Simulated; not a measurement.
**CH₇ClSi₂ with the probe K+: a probe moved round a molecule**

Aim: map the energy of CH₇ClSi₂ (SMILES C[SiH]([SiH3])Cl) with the probe K+ over two coordinates, and find its wells, ridges and stiffness.

The runs use an electronic-structure code; RKS SPW92 (LDA)/def2-SVP.

**1. Where the work starts**

SMILES `C[SiH]([SiH3])Cl`, 11 atoms, charge 0, spin multiplicity 1.

Atoms are counted from 1 here; the program's logs count them from 0.

Bond lengths: C1–Si2 1.884 Å, C1–H5 1.109 Å, C1–H6 1.108 Å, C1–H7 1.110 Å, Si2–Si3 2.352 Å, Si2–Cl4 2.102 Å, Si2–H8 1.506 Å, Si3–H9 1.505 Å, Si3–H10 1.508 Å, Si3–H11 1.504 Å. Angles: Si2–C1–H5 110.6°, Si2–C1–H6 110.9°, Si2–C1–H7 109.7°, H5–C1–H6 108.5°, H5–C1–H7 108.4°, H6–C1–H7 108.5°, C1–Si2–Si3 112.1°, C1–Si2–Cl4 109.2°, C1–Si2–H8 110.4°, Si3–Si2–Cl4 106.9°, Si3–Si2–H8 110.5°, Cl4–Si2–H8 107.5°, Si2–Si3–H9 109.6°, Si2–Si3–H10 109.8°, Si2–Si3–H11 111.0°, H9–Si3–H10 108.5°, H9–Si3–H11 109.1°, H10–Si3–H11 108.8°.

Coordinates:

```
C    -0.8573    1.5113   -0.1810
Si   -0.2859   -0.1904   -0.7519
Si    1.1855   -1.1926    0.7844
Cl   -1.9522   -1.4602   -0.9190
H    -1.3360    1.4484    0.8170
H    -1.5864    1.9440   -0.8946
H     0.0143    2.1948   -0.1088
H     0.3528   -0.1012   -2.1125
H     0.5192   -1.2908    2.1309
H     2.4286   -0.3503    0.9266
H     1.5828   -2.5699    0.3294
```

This geometry comes from a loose relaxation at PBE in a small basis, which is not shown.

**2. Relaxing the molecule**

Input file input.yaml:

```yaml
crystal:
  periodic: [false, false, false]
  atoms:
    - { symbol: C, position_ang: [-0.857252, 1.511258, -0.18096] }
    - { symbol: Si, position_ang: [-0.28592, -0.190428, -0.751875] }
    - { symbol: Si, position_ang: [1.185528, -1.192628, 0.784445] }
    - { symbol: Cl, position_ang: [-1.9522, -1.460174, -0.919025] }
    - { symbol: H, position_ang: [-1.335996, 1.448393, 0.816974] }
    - { symbol: H, position_ang: [-1.586419, 1.944018, -0.894631] }
    - { symbol: H, position_ang: [0.014264, 2.194767, -0.108792] }
    - { symbol: H, position_ang: [0.352819, -0.101195, -2.112491] }
    - { symbol: H, position_ang: [0.519242, -1.290782, 2.130862] }
    - { symbol: H, position_ang: [2.428583, -0.350312, 0.926645] }
    - { symbol: H, position_ang: [1.58275, -2.569916, 0.329448] }
basis:
  gaussian: { orbitals: def2-SVP }
hamiltonian:
  xc: lda
output:
  forces: true
relax:
  f_tol: 0.003
  max_steps: 120
```

Launch:

```console
> dft run input.yaml --threads 1 --pin off --max-ram 2560MiB --backend cpu --events-out ev --progress --plain --runs-dir out
```

The log of the run:

```text
Warning: RAYON_NUM_THREADS=1 ignored (pool sized by the plan → 1); use --threads N
The last accepted step is kept in <dir> (removed where the run ends without a failure and the disk answers)
Engine: dft, aarch64-unknown-linux-gnu
Functional definition: SPW92
  exchange = slater_x
  correlation = pw_c
1151 factors; their error is unknown
mean field evaluation 1: about -29298.0865 eV, gradient 5.4e1 eV
mean field evaluation 2: about -29287.1087 eV, gradient 7.7e1 eV
mean field evaluation 4: about -29305.4217 eV, gradient 4.0e0 eV
mean field evaluation 8: about -29305.3866 eV, gradient 1.6e-1 eV
mean field evaluation 16: about -29305.3867 eV, gradient 6.9e-5 eV
mean field -29305.38665065 eV, -1076.9530955068 hartree, gradient 6.9e-5 eV, S^2 0.000000; 0 other end points of the search recorded, 0 dependent functions left out
the calculation of the forces begins
reference -29305.38668618 eV, -1076.9530968125 hartree; 29, 29 occupied and 74, 74 virtual orbitals, 1151 factors
relax step   1: F+E_penalty+E_count = -29305.38665065 eV  Δ(F+E_penalty+E_count) = +0.000e0 eV  max|allowed force component| = 3.702e-1 eV/Å  Δτ_max = 0.0000 Å  (26 SCF iters, accepted)
these checks for a lower state are left out or cut short: starts, cluster_reference, orbital_swaps, neighbouring_geometries, increment
1151 factors; their error is unknown
mean field -29305.39794132 eV, -1076.9535104313 hartree, gradient 1.8e-5 eV, S^2 0.000000; 0 other end points of the search recorded, 0 dependent functions left out
the calculation of the forces begins
reference -29305.39797667 eV, -1076.9535117303 hartree; 29, 29 occupied and 74, 74 virtual orbitals, 1151 factors
relax step   2: F+E_penalty+E_count = -29305.39794132 eV  Δ(F+E_penalty+E_count) = -1.129e-2 eV  max|allowed force component| = 1.679e-1 eV/Å  Δτ_max = 0.0336 Å  (27 SCF iters, accepted)
these checks for a lower state are left out or cut short: starts, cluster_reference, orbital_swaps, neighbouring_geometries, increment
1151 factors; their error is unknown
mean field -29305.39918822 eV, -1076.9535562542 hartree, gradient 1.8e-5 eV, S^2 0.000000; 0 other end points of the search recorded, 0 dependent functions left out
the calculation of the forces begins
reference -29305.39922353 eV, -1076.9535575518 hartree; 29, 29 occupied and 74, 74 virtual orbitals, 1151 factors
relax step   3: F+E_penalty+E_count = -29305.39918822 eV  Δ(F+E_penalty+E_count) = -1.247e-3 eV  max|allowed force component| = 4.971e-2 eV/Å  Δτ_max = 0.0148 Å  (28 SCF iters, accepted)
these checks for a lower state are left out or cut short: starts, cluster_reference, orbital_swaps, neighbouring_geometries, increment
1151 factors; their error is unknown
mean field evaluation 32: about -29305.4866 eV, gradient 3.8e-4 eV
mean field -29305.39949120 eV, -1076.9535673884 hartree, gradient 1.8e-5 eV, S^2 0.000000; 0 other end points of the search recorded, 0 dependent functions left out
the calculation of the forces begins
reference -29305.39952650 eV, -1076.9535686858 hartree; 29, 29 occupied and 74, 74 virtual orbitals, 1151 factors
relax step   4: F+E_penalty+E_count = -29305.39949120 eV  Δ(F+E_penalty+E_count) = -3.030e-4 eV  max|allowed force component| = 1.663e-2 eV/Å  Δτ_max = 0.0068 Å  (28 SCF iters, accepted)
these checks for a lower state are left out or cut short: starts, cluster_reference, orbital_swaps, neighbouring_geometries, increment
1151 factors; their error is unknown
mean field -29305.39956652 eV, -1076.9535701562 hartree, gradient 1.8e-5 eV, S^2 0.000000; 0 other end points of the search recorded, 0 dependent functions left out
the calculation of the forces begins
reference -29305.39960181 eV, -1076.9535714532 hartree; 29, 29 occupied and 74, 74 virtual orbitals, 1151 factors
relax step   5: F+E_penalty+E_count = -29305.39956652 eV  Δ(F+E_penalty+E_count) = -7.531e-5 eV  max|allowed force component| = 1.307e-2 eV/Å  Δτ_max = 0.0142 Å  (28 SCF iters, accepted)
these checks for a lower state are left out or cut short: starts, cluster_reference, orbital_swaps, neighbouring_geometries, increment
1151 factors; their error is unknown
mean field -29305.39932483 eV, -1076.9535612744 hartree, gradient 1.8e-5 eV, S^2 0.000000; 0 other end points of the search recorded, 0 dependent functions left out
the calculation of the forces begins
reference -29305.39936010 eV, -1076.9535625704 hartree; 29, 29 occupied and 74, 74 virtual orbitals, 1151 factors
relax step   6: F+E_penalty+E_count = -29305.39932483 eV  Δ(F+E_penalty+E_count) = +2.417e-4 eV  max|allowed force component| = 5.294e-2 eV/Å  Δτ_max = 0.0162 Å  (28 SCF iters, rejected (line search))
these checks for a lower state are left out or cut short: starts, cluster_reference, orbital_swaps, neighbouring_geometries, increment
1151 factors; their error is unknown
mean field -29305.39967330 eV, -1076.9535740806 hartree, gradient 2.5e-5 eV, S^2 0.000000; 0 other end points of the search recorded, 0 dependent functions left out
the calculation of the forces begins
reference -29305.39970858 eV, -1076.9535753769 hartree; 29, 29 occupied and 74, 74 virtual orbitals, 1151 factors
relax step   7: F+E_penalty+E_count = -29305.39967330 eV  Δ(F+E_penalty+E_count) = -1.068e-4 eV  max|allowed force component| = 5.544e-3 eV/Å  Δτ_max = 0.0081 Å  (21 SCF iters, accepted)
these checks for a lower state are left out or cut short: starts, cluster_reference, orbital_swaps, neighbouring_geometries, increment
1151 factors; their error is unknown
mean field evaluation 64: about -29305.3996 eV, gradient 1.8e-5 eV
mean field -29305.39960273 eV, -1076.9535714869 hartree, gradient 1.8e-5 eV, S^2 0.000000; 0 other end points of the search recorded, 0 dependent functions left out
the calculation of the forces begins
reference -29305.39963798 eV, -1076.9535727826 hartree; 29, 29 occupied and 74, 74 virtual orbitals, 1151 factors
relax step   8: F+E_penalty+E_count = -29305.39960273 eV  Δ(F+E_penalty+E_count) = +7.058e-5 eV  max|allowed force component| = 3.452e-2 eV/Å  Δτ_max = 0.0101 Å  (28 SCF iters, rejected (line search))
these checks for a lower state are left out or cut short: starts, cluster_reference, orbital_swaps, neighbouring_geometries, increment
1151 factors; their error is unknown
mean field -29305.39970453 eV, -1076.9535752283 hartree, gradient 1.7e-5 eV, S^2 0.000000; 0 other end points of the search recorded, 0 dependent functions left out
the calculation of the forces begins
reference -29305.39973980 eV, -1076.9535765242 hartree; 29, 29 occupied and 74, 74 virtual orbitals, 1151 factors
relax step   9: F+E_penalty+E_count = -29305.39970453 eV  Δ(F+E_penalty+E_count) = -3.123e-5 eV  max|allowed force component| = 1.553e-3 eV/Å  Δτ_max = 0.0050 Å  (20 SCF iters, accepted)
these checks for a lower state are left out or cut short: starts, cluster_reference, orbital_swaps, neighbouring_geometries, increment
1151 factors; their error is unknown
mean field -29305.39971733 eV, -1076.9535756987 hartree, gradient 1.9e-5 eV, S^2 0.000000; 0 other end points of the search recorded, 0 dependent functions left out
the calculation of the forces begins
reference -29305.39975259 eV, -1076.9535769942 hartree; 29, 29 occupied and 74, 74 virtual orbitals, 1151 factors
relax step  10: F+E_penalty+E_count = -29305.39971733 eV  Δ(F+E_penalty+E_count) = -1.280e-5 eV  max|allowed force component| = 1.697e-3 eV/Å  Δτ_max = 0.0060 Å  (21 SCF iters, accepted)
1151 factors; their error is unknown
mean field -29305.39971733 eV, -1076.9535756987 hartree, gradient 1.9e-5 eV, S^2 0.000000; 1 other end points of the search recorded, 0 dependent functions left out
the calculation of the forces begins
reference -29305.39975259 eV, -1076.9535769942 hartree; 29, 29 occupied and 74, 74 virtual orbitals, 1151 factors
Total energy: -29305.39975259 eV, -1076.9535769942 hartree
Atom 0 at    -0.849444     1.502146    -0.184131 Å, force    -0.000789     0.000558     0.000280 eV/Å
Atom 1 at    -0.271968    -0.176817    -0.744194 Å, force    -0.001484     0.000322     0.000140 eV/Å
Atom 2 at     1.179505    -1.179748     0.774689 Å, force     0.000843    -0.001697    -0.000653 eV/Å
Atom 3 at    -1.911256    -1.451040    -0.873082 Å, force     0.000437     0.000106     0.000382 eV/Å
Atom 4 at    -1.317522     1.438491     0.820591 Å, force     0.000141     0.000301    -0.000154 eV/Å
Atom 5 at    -1.596769     1.913531    -0.895340 Å, force     0.000280    -0.000259     0.000273 eV/Å
Atom 6 at     0.009847     2.205337    -0.130024 Å, force     0.000247    -0.000128    -0.000477 eV/Å
Atom 7 at     0.341475    -0.093510    -2.118473 Å, force     0.001088    -0.000228     0.000762 eV/Å
Atom 8 at     0.484506    -1.294228     2.107600 Å, force    -0.000371     0.000029    -0.000632 eV/Å
Atom 9 at     2.435229    -0.362947     0.958465 Å, force    -0.000524     0.000257    -0.000295 eV/Å
Atom 10 at     1.561796    -2.558214     0.304498 Å, force     0.000132     0.000738     0.000374 eV/Å
Dipole moment:     0.124782     0.337162     0.053926 e Å
```

It took 24 s on 1 thread of Arm Neoverse V2, shared host; peak memory 0.13 GiB.

Step by step:

| step | energy from step 1 (eV) | largest force component (eV/Å) |
| --- | --- | --- |
| 1 | 0.0000 | 0.3702 |
| 2 | -0.0113 | 0.1679 |
| 3 | -0.0125 | 0.0497 |
| 4 | -0.0128 | 0.0166 |
| 5 | -0.0129 | 0.0131 |
| 6 | -0.0127 | 0.0529 |
| 7 | -0.0130 | 0.0055 |
| 8 | -0.0130 | 0.0345 |
| 9 | -0.0131 | 0.0016 |
| 10 | -0.0131 | 0.0017 |

Distances of close pairs at the start and the end, largest changes first:

| bond | before (Å) | after (Å) | change (Å) |
| --- | --- | --- | --- |
| Si2–Si3 | 2.352 | 2.328 | -0.024 |
| C1–Si2 | 1.884 | 1.862 | -0.022 |
| Si2–Cl4 | 2.102 | 2.080 | -0.021 |
| C1–H6 | 1.108 | 1.111 | +0.002 |
| Si3–H9 | 1.505 | 1.508 | +0.002 |
| Si3–H11 | 1.504 | 1.506 | +0.002 |
| C1–H7 | 1.110 | 1.112 | +0.002 |
| C1–H5 | 1.109 | 1.110 | +0.002 |

**3. The part K+ alone, at the geometry typed**

Input file input.yaml:

```yaml
crystal:
  periodic: [false, false, false]
  atoms:
    - { symbol: K, position_ang: [0.0, 0.0, 0.0] }
total_charge: 1
basis:
  gaussian: { orbitals: def2-SVP }
hamiltonian:
  xc: lda
```

Launch:

```console
> dft run input.yaml --threads 1 --pin off --max-ram 2560MiB --backend cpu --events-out ev --progress --plain --runs-dir out
```

The log of the run:

```text
Warning: RAYON_NUM_THREADS=1 ignored (pool sized by the plan → 1); use --threads N
[... 4 set-up lines as earlier in the session ...]
231 factors; their error is unknown
mean field evaluation 1: about -16270.4529 eV, gradient 2.9e-2 eV
mean field evaluation 2: about -16270.4168 eV, gradient 5.0e-2 eV
mean field evaluation 4: about -16270.4168 eV, gradient 9.8e-5 eV
mean field evaluation 8: about -16270.4168 eV, gradient 1.2e-6 eV
mean field -16270.41678218 eV, -597.9267882604 hartree, gradient 1.2e-6 eV, S^2 0.000000; 0 other end points of the search recorded, 0 dependent functions left out
reference -16270.41679771 eV, -597.9267888311 hartree; 9, 9 occupied and 15, 15 virtual orbitals, 231 factors
Total energy: -16270.41679771 eV, -597.9267888311 hartree
```

Run time: 0.21 s. Hardware: 1 thread of Arm Neoverse V2, shared host; peak memory 0.073 GiB.

**4. Plan of the scan**

The probe is moved over the molecule's main plane (x and y are the axes of that plane, centred on the molecule).

- x of the probe's K atom: 19 values from −6.3 to 6.3 Å
- y of the probe's K atom: 19 values from −6.3 to 6.3 Å

Nothing else is relaxed (molecule and probe rigid). Energies count from molecule and probe far apart, each relaxed in its own basis (no counterpoise correction). Points are written as (first, second).

The probe K+ moves over a plane: the molecule's main plane. The molecule is turned into the frame of its main axes, as the inputs below show.

Below, 3 of the grid's runs; all are launched alike.

**5. Grid point (4.2 Å, −6.3 Å)**

Input file input.yaml:

```yaml
crystal:
  periodic: [false, false, false]
  atoms:
    - { symbol: C, position_ang: [-0.97442, 1.582556, 0.209409] }
    - { symbol: Si, position_ang: [-0.109733, 0.105392, -0.522963] }
    - { symbol: Si, position_ang: [2.113068, -0.058279, 0.14936] }
    - { symbol: Cl, position_ang: [-1.028916, -1.629669, 0.164194] }
    - { symbol: H, position_ang: [-0.900921, 1.567961, 1.31711] }
    - { symbol: H, position_ang: [-2.04877, 1.583388, -0.07223] }
    - { symbol: H, position_ang: [-0.511688, 2.522084, -0.163356] }
    - { symbol: H, position_ang: [-0.230821, 0.113206, -2.025352] }
    - { symbol: H, position_ang: [2.16121, -0.129385, 1.654487] }
    - { symbol: H, position_ang: [2.913879, 1.139877, -0.298864] }
    - { symbol: H, position_ang: [2.743246, -1.302771, -0.417659] }
    - { symbol: K, position_ang: [4.2, -6.3, 0.0] }
total_charge: 1
basis:
  gaussian: { orbitals: def2-SVP }
hamiltonian:
  xc: lda
output:
  forces: true
```

Launch:

```console
> dft run input.yaml --threads 1 --pin off --max-ram 2560MiB --backend cpu --events-out ev --progress --plain --runs-dir out
```

The log of the run:

```text
Warning: RAYON_NUM_THREADS=1 ignored (pool sized by the plan → 1); use --threads N
[... 4 set-up lines as earlier in the session ...]
1427 factors; their error is unknown
mean field evaluation 1: about -45563.3742 eV, gradient 7.0e1 eV
mean field evaluation 2: about -45508.1231 eV, gradient 1.1e2 eV
mean field evaluation 4: about -45575.4683 eV, gradient 1.4e1 eV
mean field evaluation 8: about -45576.0208 eV, gradient 2.8e-1 eV
mean field evaluation 16: about -45575.9168 eV, gradient 1.6e-4 eV
mean field -45575.91681232 eV, -1674.8840503869 hartree, gradient 6.0e-5 eV, S^2 0.000000; 0 other end points of the search recorded, 0 dependent functions left out
the calculation of the forces begins
reference -45575.91690696 eV, -1674.8840538648 hartree; 38, 38 occupied and 89, 89 virtual orbitals, 1427 factors
Total energy: -45575.91690696 eV, -1674.8840538648 hartree
Atom 0 at    -0.974420     1.582556     0.209409 Å, force     0.091871    -0.065625     0.017297 eV/Å
Atom 1 at    -0.109733     0.105392    -0.522963 Å, force    -0.142535     0.172109    -0.051059 eV/Å
Atom 2 at     2.113068    -0.058279     0.149360 Å, force    -0.092322     0.193387     0.030497 eV/Å
Atom 3 at    -1.028916    -1.629669     0.164194 Å, force     0.026819    -0.097675     0.020842 eV/Å
Atom 4 at    -0.900921     1.567961     1.317110 Å, force    -0.009984     0.012892     0.003675 eV/Å
Atom 5 at    -2.048770     1.583388    -0.072230 Å, force     0.006864    -0.012414    -0.013569 eV/Å
Atom 6 at    -0.511688     2.522084    -0.163356 Å, force    -0.006341     0.001953    -0.003900 eV/Å
Atom 7 at    -0.230821     0.113206    -2.025352 Å, force     0.038749    -0.036775     0.012715 eV/Å
Atom 8 at     2.161210    -0.129385     1.654487 Å, force     0.029986    -0.050949    -0.002252 eV/Å
Atom 9 at     2.913879     1.139877    -0.298864 Å, force     0.025395    -0.060643    -0.002246 eV/Å
Atom 10 at     2.743246    -1.302771    -0.417659 Å, force     0.056235    -0.089861    -0.012600 eV/Å
Atom 11 at     4.200000    -6.300000     0.000000 Å, force    -0.024736     0.033600     0.000599 eV/Å
Dipole moment:     2.928243    -4.036726    -0.002960 e Å
```

It took 3.8 s on 1 thread of Arm Neoverse V2, shared host; peak memory 0.17 GiB.

Energy on the map's scale: −10 kJ/mol.

**6. Point (1.4 Å, −3.5 Å)**

Changes to input.yaml since step 5:

```diff
@@ -14,3 +14,3 @@
     - { symbol: H, position_ang: [2.743246, -1.302771, -0.417659] }
-    - { symbol: K, position_ang: [4.2, -6.3, 0.0] }
+    - { symbol: K, position_ang: [1.4, -3.5, 0.0] }
 total_charge: 1
```

Launch:

```console
> dft run input.yaml --threads 1 --pin off --max-ram 2560MiB --backend cpu --events-out ev --progress --plain --runs-dir out
```

The log of the run:

```text
Warning: RAYON_NUM_THREADS=1 ignored (pool sized by the plan → 1); use --threads N
[... 4 set-up lines as earlier in the session ...]
1427 factors; their error is unknown
mean field evaluation 1: about -45564.3350 eV, gradient 6.9e1 eV
mean field evaluation 2: about -45544.5428 eV, gradient 9.7e1 eV
mean field evaluation 4: about -45576.5460 eV, gradient 7.3e0 eV
mean field evaluation 8: about -45576.6042 eV, gradient 1.8e-1 eV
mean field evaluation 16: about -45576.6042 eV, gradient 2.5e-5 eV
mean field -45576.60424378 eV, -1674.9093130269 hartree, gradient 2.5e-5 eV, S^2 0.000000; 0 other end points of the search recorded, 0 dependent functions left out
the calculation of the forces begins
reference -45576.60435870 eV, -1674.9093172504 hartree; 38, 38 occupied and 89, 89 virtual orbitals, 1427 factors
Total energy: -45576.60435870 eV, -1674.9093172504 hartree
Atom 0 at    -0.974420     1.582556     0.209409 Å, force     0.128621    -0.267489     0.097050 eV/Å
Atom 1 at    -0.109733     0.105392    -0.522963 Å, force     0.019208     1.025165    -0.337768 eV/Å
Atom 2 at     2.113068    -0.058279     0.149360 Å, force     0.003254     0.608709     0.133168 eV/Å
Atom 3 at    -1.028916    -1.629669     0.164194 Å, force    -0.170915    -0.654138     0.172815 eV/Å
Atom 4 at    -0.900921     1.567961     1.317110 Å, force    -0.016138     0.041095     0.018545 eV/Å
Atom 5 at    -2.048770     1.583388    -0.072230 Å, force    -0.000185    -0.009952    -0.037855 eV/Å
Atom 6 at    -0.511688     2.522084    -0.163356 Å, force     0.013925    -0.018976    -0.033658 eV/Å
Atom 7 at    -0.230821     0.113206    -2.025352 Å, force     0.024476    -0.150880     0.054303 eV/Å
Atom 8 at     2.161210    -0.129385     1.654487 Å, force     0.005259    -0.162075    -0.012118 eV/Å
Atom 9 at     2.913879     1.139877    -0.298864 Å, force    -0.007947    -0.166685    -0.043494 eV/Å
Atom 10 at     2.743246    -1.302771    -0.417659 Å, force     0.102415    -0.183681    -0.043761 eV/Å
Atom 11 at     1.400000    -3.500000     0.000000 Å, force    -0.101973    -0.061095     0.032774 eV/Å
Dipole moment:     0.757579    -1.364112    -0.014135 e Å
```

Wall time 3.7 s (1 thread of Arm Neoverse V2, shared host); peak memory 0.18 GiB.

On the map this point reads −76 kJ/mol.

(Part 1 of 2 ends here.)
